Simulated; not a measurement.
# C3H8BFOSi: the cost of one run

Program: an electronic-structure code. Level of theory: UKS PBE-D4/STO-3G. These are calculated values, not measurements.

### 1 The system as given

Bond lengths (14 of 15 bonds, heavy atoms first): C1–C2 1.468 Å, C2–O3 1.397 Å, C2–F4 1.388 Å, C2–C5 1.554 Å, C5–B6 1.578 Å, C5–Si7 1.777 Å, B6–Si7 2.034 Å, C1–H8 1.118 Å, C1–H9 1.130 Å, C1–H10 1.165 Å, O3–H11 1.027 Å, C5–H12 1.131 Å, B6–H13 1.135 Å, Si7–H14 1.437 Å. Angles (14 of 28 angles, heavy atoms first): C1–C2–O3 107.9°, C1–C2–F4 109.7°, C1–C2–C5 109.8°, O3–C2–F4 110.3°, O3–C2–C5 110.9°, F4–C2–C5 108.3°, C2–C5–B6 115.2°, C2–C5–Si7 118.1°, B6–C5–Si7 74.4°, C5–B6–Si7 57.3°, C5–Si7–B6 48.3°, C2–C1–H8 113.3°, C2–C1–H9 111.7°, C2–C1–H10 110.9°.

As a file:

```xyz
15

C    -1.8406    0.1877   -0.2323
C    -0.6623   -0.2528    0.5243
O    -0.9018    0.0023    1.8768
F    -0.4542   -1.6098    0.3186
C     0.5962    0.5135    0.0313
B     1.9776   -0.1213    0.4527
Si    1.3613   -0.0180   -1.4825
H    -1.7387    0.0392   -1.3357
H    -2.7905   -0.2790    0.1649
H    -2.0315    1.3264   -0.0771
H    -0.2026   -0.5250    2.4126
H     0.5910    1.6286    0.2178
H     2.7259   -0.4249    1.2507
H     2.2355    0.9001   -2.1597
H     1.1129   -1.4177   -1.9331
```

### 2 Preparing the start

File input.yaml:

```yaml
crystal:
  periodic: [false, false, false]
  atoms:
    - { symbol: C, position_ang: [-1.8406, 0.1877, -0.2323] }
    - { symbol: C, position_ang: [-0.6623, -0.2528, 0.5243] }
    - { symbol: O, position_ang: [-0.9018, 0.0023, 1.8768] }
    - { symbol: F, position_ang: [-0.4542, -1.6098, 0.3186] }
    - { symbol: C, position_ang: [0.5962, 0.5135, 0.0313] }
    - { symbol: B, position_ang: [1.9776, -0.1213, 0.4527] }
    - { symbol: Si, position_ang: [1.3613, -0.018, -1.4825] }
    - { symbol: H, position_ang: [-1.7387, 0.0392, -1.3357] }
    - { symbol: H, position_ang: [-2.7905, -0.279, 0.1649] }
    - { symbol: H, position_ang: [-2.0315, 1.3264, -0.0771] }
    - { symbol: H, position_ang: [-0.2026, -0.525, 2.4126] }
    - { symbol: H, position_ang: [0.591, 1.6286, 0.2178] }
    - { symbol: H, position_ang: [2.7259, -0.4249, 1.2507] }
    - { symbol: H, position_ang: [2.2355, 0.9001, -2.1597] }
    - { symbol: H, position_ang: [1.1129, -1.4177, -1.9331] }
magnetization:
  spin_polarized: true
basis:
  gaussian: { orbitals: STO-3G }
hamiltonian:
  xc: pbe
  dispersion: d4
relax:
  f_tol: 0.02
  max_steps: 40
```

Command:

```bash
dft run input.yaml --threads 1 --pin off --max-ram 2048MiB --backend cpu --events-out ev --progress --plain --runs-dir out
```

What time and memory should one allow on 1 thread of Arm Neoverse V2, shared host?

About 1.7 min, with a peak of 0.21 GiB.
